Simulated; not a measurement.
**Alloy of AlN and BN (3 of 48 Al sites exchanged), 96 atoms**

How does this alloy cell relax, and what gap do PBEsol give?

Program: an electronic-structure code, PAW, plane waves. These are calculated values, not measurements.

## Step 1: The starting cell

96 atoms (45 Al, 3 B, 48 N); a = 9.238 Å, b = 10.668 Å, c = 9.873 Å, α = 90.00°, β = 90.00°, γ = 90.00°. All atoms were shaken off their sites by about 0.02 Å along each axis.

Plan of the steps: (2) PBEsol cell relaxation at the single k point (¼, ¼, ¼), on 1 × NVIDIA H100 80GB HBM3 with 4 threads of AMD EPYC 7R13.

## Step 2: Relaxing cell and atoms with PBEsol

Input file in.yaml:

```yaml
crystal:
  lattice:
    - [9.238341, 0.000000, 0.000000]
    - [0.000000, 10.667517, 0.000000]
    - [0.000000, 0.000000, 9.873429]
  atoms:
    - { symbol: Al, position: [0.170106, 0.084635, 0.248732] }
    - { symbol: Al, position: [0.166111, 0.084955, 0.751479] }
    - { symbol: Al, position: [0.998455, 0.332833, 0.248960] }
    - { symbol: Al, position: [0.999397, 0.333355, 0.746650] }
    - { symbol: Al, position: [0.500471, 0.082422, 0.248246] }
    - { symbol: Al, position: [0.335225, 0.332378, 0.252630] }
    - { symbol: Al, position: [0.333585, 0.332501, 0.752435] }
    - { symbol: Al, position: [0.169126, 0.587839, 0.247585] }
    - { symbol: Al, position: [0.167664, 0.583801, 0.750953] }
    - { symbol: Al, position: [0.003255, 0.834451, 0.248441] }
    - { symbol: Al, position: [0.999093, 0.831918, 0.750359] }
    - { symbol: Al, position: [0.830385, 0.079524, 0.248295] }
    - { symbol: Al, position: [0.834865, 0.082747, 0.751346] }
    - { symbol: Al, position: [0.668785, 0.333743, 0.745735] }
    - { symbol: Al, position: [0.501209, 0.581512, 0.249699] }
    - { symbol: Al, position: [0.499875, 0.586514, 0.747326] }
    - { symbol: Al, position: [0.336095, 0.832490, 0.246906] }
    - { symbol: Al, position: [0.330954, 0.832358, 0.748519] }
    - { symbol: Al, position: [0.834704, 0.581777, 0.248896] }
    - { symbol: Al, position: [0.832608, 0.580628, 0.750955] }
    - { symbol: Al, position: [0.667686, 0.832644, 0.248613] }
    - { symbol: Al, position: [0.666509, 0.833983, 0.751903] }
    - { symbol: Al, position: [0.003083, 0.168634, 0.498002] }
    - { symbol: Al, position: [0.003158, 0.166801, 0.000518] }
    - { symbol: Al, position: [0.334862, 0.168417, 0.498753] }
    - { symbol: Al, position: [0.334786, 0.166441, 0.998451] }
    - { symbol: Al, position: [0.165827, 0.421731, 0.497693] }
    - { symbol: Al, position: [0.167731, 0.418440, 0.997839] }
    - { symbol: Al, position: [0.001601, 0.670124, 0.502921] }
    - { symbol: Al, position: [0.998622, 0.665899, 0.999886] }
    - { symbol: Al, position: [0.666755, 0.166348, 0.498050] }
    - { symbol: Al, position: [0.666778, 0.165873, 0.997001] }
    - { symbol: Al, position: [0.502287, 0.417492, 0.999573] }
    - { symbol: Al, position: [0.331622, 0.667259, 0.496625] }
    - { symbol: Al, position: [0.332528, 0.667058, 0.997528] }
    - { symbol: Al, position: [0.168321, 0.916961, 0.499652] }
    - { symbol: Al, position: [0.164938, 0.914802, 0.002850] }
    - { symbol: Al, position: [0.834157, 0.416705, 0.500535] }
    - { symbol: Al, position: [0.833262, 0.417526, 0.000521] }
    - { symbol: Al, position: [0.665581, 0.664515, 0.497793] }
    - { symbol: Al, position: [0.666490, 0.668638, 0.997987] }
    - { symbol: Al, position: [0.499539, 0.918174, 0.500033] }
    - { symbol: Al, position: [0.499043, 0.917071, 0.998903] }
    - { symbol: Al, position: [0.831957, 0.916817, 0.498216] }
    - { symbol: Al, position: [0.833961, 0.917636, 0.996210] }
    - { symbol: B, position: [0.496143, 0.083141, 0.747632] }
    - { symbol: B, position: [0.666152, 0.333090, 0.250594] }
    - { symbol: B, position: [0.502385, 0.416617, 0.498652] }
    - { symbol: N, position: [0.001143, 0.168920, 0.191560] }
    - { symbol: N, position: [0.001495, 0.168598, 0.691764] }
    - { symbol: N, position: [0.334270, 0.167887, 0.184622] }
    - { symbol: N, position: [0.335492, 0.167521, 0.688413] }
    - { symbol: N, position: [0.167824, 0.417571, 0.190910] }
    - { symbol: N, position: [0.166734, 0.414773, 0.690140] }
    - { symbol: N, position: [0.000440, 0.667842, 0.190607] }
    - { symbol: N, position: [0.998463, 0.663773, 0.690544] }
    - { symbol: N, position: [0.671307, 0.166927, 0.188622] }
    - { symbol: N, position: [0.667675, 0.168026, 0.689264] }
    - { symbol: N, position: [0.497343, 0.413064, 0.190487] }
    - { symbol: N, position: [0.501828, 0.417794, 0.691985] }
    - { symbol: N, position: [0.332150, 0.665429, 0.185536] }
    - { symbol: N, position: [0.331373, 0.664456, 0.691756] }
    - { symbol: N, position: [0.163134, 0.914914, 0.190218] }
    - { symbol: N, position: [0.168004, 0.919430, 0.689148] }
    - { symbol: N, position: [0.833252, 0.415437, 0.189357] }
    - { symbol: N, position: [0.837049, 0.416647, 0.689976] }
    - { symbol: N, position: [0.667755, 0.666453, 0.187804] }
    - { symbol: N, position: [0.667286, 0.665550, 0.689139] }
    - { symbol: N, position: [0.499191, 0.913671, 0.194285] }
    - { symbol: N, position: [0.501196, 0.913753, 0.690756] }
    - { symbol: N, position: [0.832592, 0.915066, 0.192861] }
    - { symbol: N, position: [0.835354, 0.912856, 0.688371] }
    - { symbol: N, position: [0.162478, 0.083955, 0.439243] }
    - { symbol: N, position: [0.168632, 0.082808, 0.938620] }
    - { symbol: N, position: [0.999499, 0.330874, 0.438921] }
    - { symbol: N, position: [0.997121, 0.332788, 0.938196] }
    - { symbol: N, position: [0.497842, 0.083360, 0.440715] }
    - { symbol: N, position: [0.499519, 0.085837, 0.941466] }
    - { symbol: N, position: [0.335733, 0.332019, 0.441832] }
    - { symbol: N, position: [0.336110, 0.333268, 0.938207] }
    - { symbol: N, position: [0.163630, 0.584317, 0.440977] }
    - { symbol: N, position: [0.163049, 0.586080, 0.938947] }
    - { symbol: N, position: [0.999717, 0.830777, 0.440042] }
    - { symbol: N, position: [0.994792, 0.831687, 0.937309] }
    - { symbol: N, position: [0.834191, 0.085770, 0.438740] }
    - { symbol: N, position: [0.835619, 0.084573, 0.935958] }
    - { symbol: N, position: [0.668524, 0.333502, 0.438771] }
    - { symbol: N, position: [0.667797, 0.331829, 0.937933] }
    - { symbol: N, position: [0.501366, 0.582122, 0.435816] }
    - { symbol: N, position: [0.499678, 0.584532, 0.939215] }
    - { symbol: N, position: [0.329504, 0.832327, 0.439462] }
    - { symbol: N, position: [0.329294, 0.833831, 0.941729] }
    - { symbol: N, position: [0.830912, 0.584168, 0.438630] }
    - { symbol: N, position: [0.834507, 0.581303, 0.939419] }
    - { symbol: N, position: [0.663273, 0.832948, 0.439914] }
    - { symbol: N, position: [0.668191, 0.834421, 0.942357] }
  symmetry: { detect: false }
kpoints:
  mp_grid: { grid: [1, 1, 1], shift: [0.25, 0.25, 0.25] }
hamiltonian:
  xc: pbesol
scf:
  occupations: { method: fermi_dirac, width: 0.01 }
relax:
  f_tol: 0.03
  max_steps: 80
  escape_saddle: false
  adjacent_minimum: "off"
  cell: { fix: [alpha, beta, gamma] }
output:
  forces: true
  eigenvalues: true
  populations: true
```

On the command line:

```
$ dft run in.yaml --threads 4 --pin off --max-ram 61750MiB --runs-dir r --events-out ev --progress --plain --backend cuda --devices 0, --max-vram 37GiB
```

The program printed:

```text
Pseudopotentials: kind: paw
Functional definition: PBEsol
  exchange = pbesol_x
  correlation = pbesol_c
Crystal: 96 atoms, lattice volume = 973.028 Å³
Basis set: ecut = 420 eV, 19025 PW (Γ), exchange–correlation on 128×144×144 points (8 copies of the dense FFT grid, shifted against one another)
Bands: 288, of which v1, the nominal top of the filled ones, is band 192 counted from 1 (191 counted from 0)
Symmetry: 1 space group operations
k-points: 1
Non-local potential: Al, projectors of the file, l = 0: 2, l = 1: 2, l = 2: 1
Non-local potential: B, projectors of the file, l = 0: 2, l = 1: 2, l = 2: 1
Non-local potential: N, projectors of the file, l = 0: 2, l = 1: 2, l = 2: 1
PAW form: soft (Blöchl's): semilocal exchange-correlation on the pseudo side does not see the compensation charge
PAW frozen core: Al, regenerated for the run's functional, and the local potential with it (the file was generated under x = pbe(κ = 0.804, μ = 0.2195149727645171), c = pbe(β = 0.06672455060314922))
PAW frozen core: B, regenerated for the run's functional, and the local potential with it (the file was generated under x = pbe(κ = 0.804, μ = 0.2195149727645171), c = pbe(β = 0.06672455060314922))
PAW frozen core: N, regenerated for the run's functional, and the local potential with it (the file was generated under x = pbe(κ = 0.804, μ = 0.2195149727645171), c = pbe(β = 0.06672455060314922))
PAW one-centre angular grid: Al, 110 points (default); XC on 64 Gauss nodes
PAW one-centre angular grid: B, 110 points (default); XC on 64 Gauss nodes
PAW one-centre angular grid: N, 110 points (default); XC on 64 Gauss nodes
Initial density: superposition of atomic densities (neutral atoms: chi_scale 0, normalization atom), corrected by the library's trained network
Initial wavefunctions: pseudopotential atomic-orbital guess
Functional: x = pbesol(κ = 0.804, μ = 0.12345679012345678), c = pbesol(β = 0.046)
SCF iter   1: F=—  HF=-42358.756278 eV  |F-HF|=—  |Δ(HF+E_count)|=         —  Δρ=1.03e-2  dr2=1.11e0  ethr=1.77e-3  ⟨swp⟩=6.0  Hψ=1309  notcnv=0  defer=38
preconditioner: auto → Resta (q_TF=auto, 2.337 Å⁻¹)  ε∞=4.2  [insulator: Δε(μ)=4.747 eV  Ē_g=13.030 eV  σ=0.010 eV  W_gap=1.00  n_scr=206 (ndim 8)  ℏωp=23.3 eV  f_vac=0.000  D(μ)=0.00/eV (n_scr^D=0)  ε∞_Penn≈4.2]
SCF iter   2: F=—  HF=-42358.459122 eV  |F-HF|=—  |Δ(HF+E_count)|=   2.97e-1  Δρ=3.21e-3  dr2=1.32e-1  ethr=2.88e-4  ⟨swp⟩=3.0  Hψ=494  notcnv=0  defer=88
SCF iter   3: F=—  HF=-42358.425267 eV  |F-HF|=—  |Δ(HF+E_count)|=   3.39e-2  Δρ=7.50e-4  dr2=6.06e-3  ethr=3.44e-5  ⟨swp⟩=2.0  Hψ=399  notcnv=0  defer=88
SCF iter   4: F=—  HF=-42358.423812 eV  |F-HF|=—  |Δ(HF+E_count)|=   1.46e-3  Δρ=9.05e-5  dr2=1.76e-4  ethr=1.58e-6  ⟨swp⟩=2.0  Hψ=272  notcnv=0  defer=88
SCF iter   5: F=—  HF=-42358.424393 eV  |F-HF|=—  |Δ(HF+E_count)|=   5.81e-4  Δρ=3.03e-5  dr2=1.53e-5  ethr=4.59e-8  ⟨swp⟩=2.0  Hψ=317  notcnv=0  defer=88
SCF iter   6: F=—  HF=-42358.422570 eV  |F-HF|=—  |Δ(HF+E_count)|=   1.82e-3  Δρ=9.90e-6  dr2=8.94e-7  ethr=4.00e-9  ⟨swp⟩=2.0  Hψ=480  notcnv=0  defer=88
SCF iter   7: F=-42358.422570 eV  HF=-42358.422570 eV  |F-HF|=3.57e-8  |Δ(HF+E_count)|=   1.34e-7  Δρ=2.30e-6  dr2=6.87e-8  ethr=2.60e-11  ⟨swp⟩=15.0  Hψ=1685  notcnv=0
SCF 1 converged in 7 iterations: F = -42358.422570 eV  dr2 = 6.87e-8
relax step   1: F+E_penalty+E_count = -42358.42256961 eV  Δ(F+E_penalty+E_count) = +0.000e0 eV  max|allowed force component| = 3.263e0 eV/Å  Δτ_max = 0.0000 Å  P = +2.310 GPa  Ω = 973.028 Å³  fix = [alpha, beta, gamma]  reactions: alpha +0.270, beta +0.399, gamma +0.291 GPa/rad  (7 SCF iters, dr2 threshold 1.00e-7 eV, accepted)
Crystal: 96 atoms, lattice volume = 970.323 Å³
Basis set: ecut = 420 eV, 18977 PW (Γ), exchange–correlation on 128×144×144 points (8 copies of the dense FFT grid, shifted against one another)
Initial density: handed on by an earlier stage of this run
Initial wavefunctions: those handed on with the density
iter 1 solved again at ethr=6.02e-4 eV; its pass at ethr=3.10e-3 eV (dr2=2.31e0 eV) is discarded
SCF iter   1: F=—  HF=-42363.682818 eV  |F-HF|=—  |Δ(HF+E_count)|=         —  Δρ=1.43e-2  dr2=2.33e0  ethr=6.02e-4  ⟨swp⟩=8.0  Hψ=1403  notcnv=0
preconditioner: auto → Resta (q_TF=auto, 2.338 Å⁻¹)  ε∞=4.1  [insulator: Δε(μ)=5.066 eV  Ē_g=13.198 eV  σ=0.010 eV  W_gap=1.00  n_scr=206 (ndim 8)  ℏωp=23.4 eV  f_vac=0.000  D(μ)=0.00/eV (n_scr^D=0)  ε∞_Penn≈4.1]
SCF iter   2: F=—  HF=-42363.110142 eV  |F-HF|=—  |Δ(HF+E_count)|=   5.73e-1  Δρ=5.66e-3  dr2=3.05e-1  ethr=6.02e-4  ⟨swp⟩=3.0  Hψ=485  notcnv=0  defer=87
SCF iter   3: F=—  HF=-42363.033486 eV  |F-HF|=—  |Δ(HF+E_count)|=   7.67e-2  Δρ=1.93e-3  dr2=2.99e-2  ethr=7.94e-5  ⟨swp⟩=2.0  Hψ=354  notcnv=0  defer=87
SCF iter   4: F=—  HF=-42363.026757 eV  |F-HF|=—  |Δ(HF+E_count)|=   6.73e-3  Δρ=5.85e-4  dr2=4.04e-3  ethr=7.79e-6  ⟨swp⟩=2.0  Hψ=402  notcnv=0  defer=87
SCF iter   5: F=—  HF=-42363.026182 eV  |F-HF|=—  |Δ(HF+E_count)|=   5.76e-4  Δρ=1.44e-4  dr2=1.88e-4  ethr=1.05e-6  ⟨swp⟩=3.0  Hψ=453  notcnv=0  defer=87
SCF iter   6: F=—  HF=-42363.026163 eV  |F-HF|=—  |Δ(HF+E_count)|=   1.86e-5  Δρ=7.25e-5  dr2=4.59e-5  ethr=4.90e-8  ⟨swp⟩=2.0  Hψ=393  notcnv=0  defer=87
SCF iter   7: F=-42363.026155 eV  HF=-42363.026155 eV  |F-HF|=1.36e-7  |Δ(HF+E_count)|=   8.47e-6  Δρ=1.29e-5  dr2=1.27e-6  ethr=2.50e-9  ⟨swp⟩=15.0  Hψ=1953  notcnv=0
SCF 2 converged in 7 iterations: F = -42363.026155 eV  dr2 = 1.27e-6
relax step   2: F+E_penalty+E_count = -42363.02615456 eV  Δ(F+E_penalty+E_count) = -4.604e0 eV  max|allowed force component| = 1.891e0 eV/Å  Δτ_max = 0.1750 Å  P = +1.226 GPa  Ω = 970.323 Å³  energy of the carried Pulay correction = +8.922e-3 eV  fix = [alpha, beta, gamma]  reactions: alpha +0.251, beta +0.148, gamma +0.248 GPa/rad  (7 SCF iters, dr2 threshold 9.60e-6 eV, accepted)
Crystal: 96 atoms, lattice volume = 974.722 Å³
iter 1 solved again at ethr=3.38e-4 eV; its pass at ethr=3.10e-3 eV (dr2=1.30e0 eV) is discarded
preconditioner: auto → Resta (q_TF=auto, 2.336 Å⁻¹)  ε∞=4.1  [insulator: Δε(μ)=4.995 eV  Ē_g=13.160 eV  σ=0.010 eV  W_gap=1.00  n_scr=206 (ndim 8)  ℏωp=23.3 eV  f_vac=0.000  D(μ)=0.00/eV (n_scr^D=0)  ε∞_Penn≈4.1]
[... from here the SCF cycle lines were not kept, up to the last twenty ...]
relax step   3: F+E_penalty+E_count = -42364.37259603 eV  Δ(F+E_penalty+E_count) = -1.346e0 eV  max|allowed force component| = 3.835e-1 eV/Å  Δτ_max = 0.1201 Å  P = -0.286 GPa  Ω = 974.722 Å³  energy of the carried Pulay correction = -5.572e-3 eV  fix = [alpha, beta, gamma]  reactions: alpha +0.091, beta -0.131, gamma -0.005 GPa/rad  (7 SCF iters, dr2 threshold 9.60e-6 eV, accepted)
[... 3 lines left out ...]
relax step   4: F+E_penalty+E_count = -42364.40888954 eV  Δ(F+E_penalty+E_count) = -3.629e-2 eV  max|allowed force component| = 3.522e-1 eV/Å  Δτ_max = 0.0302 Å  P = +0.103 GPa  Ω = 972.560 Å³  energy of the carried Pulay correction = +1.543e-3 eV  fix = [alpha, beta, gamma]  reactions: alpha +0.102, beta -0.161, gamma -0.058 GPa/rad  (5 SCF iters, dr2 threshold 9.19e-6 eV, accepted)
[... 5 lines left out ...]
relax step   5: F+E_penalty+E_count = -42364.42198286 eV  Δ(F+E_penalty+E_count) = -1.309e-2 eV  max|allowed force component| = 1.088e-1 eV/Å  Δτ_max = 0.0292 Å  P = +0.037 GPa  Ω = 972.936 Å³  energy of the carried Pulay correction = +3.042e-4 eV  fix = [alpha, beta, gamma]  reactions: alpha +0.096, beta -0.153, gamma -0.019 GPa/rad  (5 SCF iters, dr2 threshold 7.75e-6 eV, accepted)
[... 9 lines left out ...]
relax step   6: F+E_penalty+E_count = -42364.42250441 eV  Δ(F+E_penalty+E_count) = -5.215e-4 eV  max|allowed force component| = 7.604e-3 eV/Å  Δτ_max = 0.0084 Å  P = -0.001 GPa  Ω = 973.122 Å³  energy of the carried Pulay correction = -3.110e-4 eV  fix = [alpha, beta, gamma]  reactions: alpha +0.093, beta -0.149, gamma -0.024 GPa/rad  (5 SCF iters, dr2 threshold 7.39e-7 eV, accepted)
Initial wavefunctions: pseudopotential atomic-orbital guess (no wavefunctions were taken with the density)
iter 1 solved again at ethr=5.52e-8 eV; its pass at ethr=3.10e-3 eV (dr2=2.12e-4 eV) is discarded
SCF iter   1: F=—  HF=-42364.424271 eV  |F-HF|=—  |Δ(HF+E_count)|=         —  Δρ=1.19e-5  dr2=3.24e-7  ethr=5.52e-8  ⟨swp⟩=8.0  Hψ=2580  notcnv=0
preconditioner: auto → Resta (q_TF=auto, 2.337 Å⁻¹)  ε∞=4.1  [insulator: Δε(μ)=4.950 eV  Ē_g=13.163 eV  σ=0.010 eV  W_gap=1.00  n_scr=206 (ndim 8)  ℏωp=23.3 eV  f_vac=0.000  D(μ)=0.00/eV (n_scr^D=0)  ε∞_Penn≈4.1]
SCF iter   2: F=—  HF=-42364.422627 eV  |F-HF|=—  |Δ(HF+E_count)|=   1.64e-3  Δρ=6.27e-6  dr2=9.24e-8  ethr=8.44e-11  ⟨swp⟩=3.0  Hψ=621  notcnv=0
SCF iter   3: F=—  HF=-42364.422627 eV  |F-HF|=—  |Δ(HF+E_count)|=   9.02e-8  Δρ=3.71e-6  dr2=2.66e-8  ethr=2.41e-11  ⟨swp⟩=2.0  Hψ=426  notcnv=0
SCF iter   4: F=—  HF=-42364.422627 eV  |F-HF|=—  |Δ(HF+E_count)|=   5.62e-8  Δρ=5.82e-7  dr2=3.02e-9  ethr=6.93e-12  ⟨swp⟩=2.0  Hψ=480  notcnv=0
SCF iter   5: F=-42364.422627 eV  HF=-42364.422627 eV  |F-HF|=3.64e-11  |Δ(HF+E_count)|=  4.22e-10  Δρ=1.79e-7  dr2=1.83e-10  ethr=1.00e-12  ⟨swp⟩=8.0  Hψ=1013  notcnv=0
SCF 7 converged in 5 iterations: F = -42364.422627 eV  dr2 = 1.83e-10
relax step   7: F+E_penalty+E_count = -42364.42262670 eV  Δ(F+E_penalty+E_count) = -1.223e-4 eV  max|allowed force component| = 7.623e-3 eV/Å  Δτ_max = 0.0000 Å  P = +0.009 GPa  Ω = 973.122 Å³  fix = [alpha, beta, gamma]  reactions: alpha +0.093, beta -0.150, gamma -0.029 GPa/rad  stress off target by 1.83e-2 GPa on what of the cell is left free  SCF on the basis re-selected at this cell (its ener [...]
SCF converged after 5 iterations
Free energy (F): -42364.422627 eV
Harris-Foulkes:  -42364.422627 eV  (|F-HF|=3.64e-11)
Internal energy: -42364.422627 eV  (E = F + TS)
E sigma→0 (E₀):  -42364.422627 eV
Fermi energy:    9.583453 eV
--- Per-component energies (eV) ---
  E_band       = 718.048162
  E_kinetic    = 7686.648359
  E_local      = -10774.592791  (includes V_loc(G=0)·N_el)
  E_nonlocal   = 2675.258205
  E_hartree    = 3713.021704
  E_xc         = -4806.646284
  E_vxc        = -5179.630066  (∫ρ·V_xc dr)
  E_paw        = -26593.953986  (= ΣΔE_a)
  E_vpaw       = -1115.683633  (= ΣTr[D̂ρ^β])
  E_aug_tail   = 0.004500  (compensation charges beyond the density's cutoff)
  E_ewald      = -14266.416466
  E_core_change = 2.254132  (= ΣΔE_core)
  E_smearing   = -0.000000  (= −TS)
  E_closure    = 0.000000  (closes the sum)
  Σ components = -42364.422627   (vs F -42364.422627, Δ=0.00e0)
--- Forces (eV/Å), atoms counted from 1 ---
  atom   1  Al     0.00070895    -0.00104646    -0.00012296
  atom   2  Al     0.00165891    -0.00032809    -0.00048551
[... 11 atoms left out ...]
  atom  14  Al     0.00303934     0.00033946    -0.00374609
[... 16 atoms left out ...]
  atom  31  Al     0.00120818     0.00762247    -0.00347649
[... 6 atoms left out ...]
  atom  38  Al    -0.00690054    -0.00334197     0.00161929
[... 7 atoms left out ...]
  atom  46  B      0.00545153    -0.00295427     0.00336394
  atom  47  B      0.00186954    -0.00215406     0.00548694
  atom  48  B      0.00599604    -0.00106425     0.00236581
[... 10 atoms left out ...]
  atom  59  N     -0.00041845     0.00026133    -0.00620421
[... 27 atoms left out ...]
  atom  87  N     -0.00573311     0.00300639    -0.00256550
[... 9 atoms left out ...]
  max |Σ_I F_I| component: 6.48e-5 eV/Å
--- Stress (GPa, compression-positive) ---
        0.018341       0.029410       0.149777
        0.029412       0.006422      -0.093189
        0.149775      -0.093197       0.001971
  P = ⅓ Tr σ = 0.0089 GPa (0.089 kbar)
--- Band table (eV) ---
  k-point 0: bands = [... 180 lower levels ..., "6.5838", "6.5996", "6.6520", "6.6942", "6.7315", "6.7759", "6.8039", "6.8291", "6.9142", "6.9803", "7.0435", "7.1084", "12.0585", "12.2261", "12.3408", "12.4302", "12.5166", "12.5588", "12.6094", "12.6654", "12.7559", "12.8525", "12.8846", "12.9327", ... 84 higher levels ...]
--- Relaxed structure (6 steps of the walk, 6 accepted, 1 SCFs on fresh bases) ---
  F+E_penalty+E_count = -42364.42262670 eV   max|allowed force component| = 7.623e-3 eV/Å   (the final SCF, on the basis selected at the relaxed cell)
  cell:  # Å, volume = 973.1225 Å³
    - [9.249679087485507, 3.2924291254072497e-112, 1.2292594575687865e-112]
    - [3.8017695673473153e-112, 10.66677079757359, -2.2497859934358224e-113]
    - [1.3137646658511442e-112, -2.0823123386054184e-113, 9.862973477879237]
  atoms:
    - { symbol: Al, position: [0.16901843363504698, 0.08449478260001535, 0.24913001059141035] }
    - { symbol: Al, position: [0.17164055103412304, 0.08221917122129876, 0.7489496063983624] }
[... 94 atoms left out ...]
--- Löwdin populations: 96 sites ---
  site symbol       q [e]
     0     Al      1.9168
     1     Al      1.9192
[... 94 atoms left out ...]
  spilling = 0.007863 (of n_electrons = 384.000000)
```

Wall time 22 s (1 × NVIDIA H100 80GB HBM3 with 4 threads of AMD EPYC 7R13, shared host); peak host memory 1.2 GiB.

Recorded steps of the relaxation (solves on a freshly chosen basis count as rows, and their energies jump a little):

```
accepted step  energy change (eV)  largest force component (eV/Å)  SCF cycles  pressure (GPa)
            1               0.000                           3.263           7            2.31
            2              -4.604                           1.891           7            1.23
            3              -5.950                           0.383           7           -0.29
            4              -5.986                           0.352           5            0.10
            5              -5.999                           0.109           5            0.04
            6              -6.000                           0.008           5            0.00
            7              -6.000                           0.008           5            0.01
```

Largest shifts, less the median shift:

```csv
atom,shift (Å),dx,dy,dz
N60,0.294,0.008,-0.021,-0.293
N70,0.262,-0.010,0.253,0.066
N57,0.250,-0.065,0.235,0.055
N87,0.249,-0.200,0.087,-0.120
N65,0.244,-0.202,-0.096,0.097
N58,0.230,-0.199,-0.112,0.032
N89,0.230,-0.011,-0.208,0.096
N78,0.228,0.020,-0.005,-0.227
```

|  | before | after | change |
| --- | --- | --- | --- |
| a (Å) | 9.238 | 9.250 | +0.12 % |
| b (Å) | 10.668 | 10.667 | -0.01 % |
| c (Å) | 9.873 | 9.863 | -0.11 % |
| volume (Å³/atom) | 10.136 | 10.137 | +0.01 % |

Bonds in the relaxed cell, counted within a distance cut:

```
pair  count  mean (Å)  spread (Å)  least   most
Al–N    180     1.891       0.020  1.849  1.963
 B–N     12     1.661       0.031  1.604  1.727
```

At the single k point (¼, ¼, ¼) the filled levels end at 7.108 eV and the empty ones begin at 12.058 eV, a spacing of 4.95 eV.

## Step 3: Summary of results

| level | time | top filled to lowest empty (eV) |
| --- | --- | --- |
| PBEsol, relaxation | 22 s (GPU) | 4.95 |

```
     quantity                                                                       value
   relaxation                                            7 recorded steps, 6.00 eV gained
largest shift                                                                0.29 Å (N60)
 relaxed cell  a = 9.250 Å, b = 10.667 Å, c = 9.863 Å, α = 90.00°, β = 90.00°, γ = 90.00°
   mean bonds                                                     Al–N 1.891, B–N 1.661 Å
```

**In words.** The relaxation lowers the energy by 6.00 eV; the largest shift is 0.29 Å (N60), while the volume changes by +0.0 %. The mean lengths of the listed bonds run from B–N 1.66 Å to Al–N 1.89 Å. With one k point the spacing samples only the states that fold onto it, so it can exceed the gap over the zone.
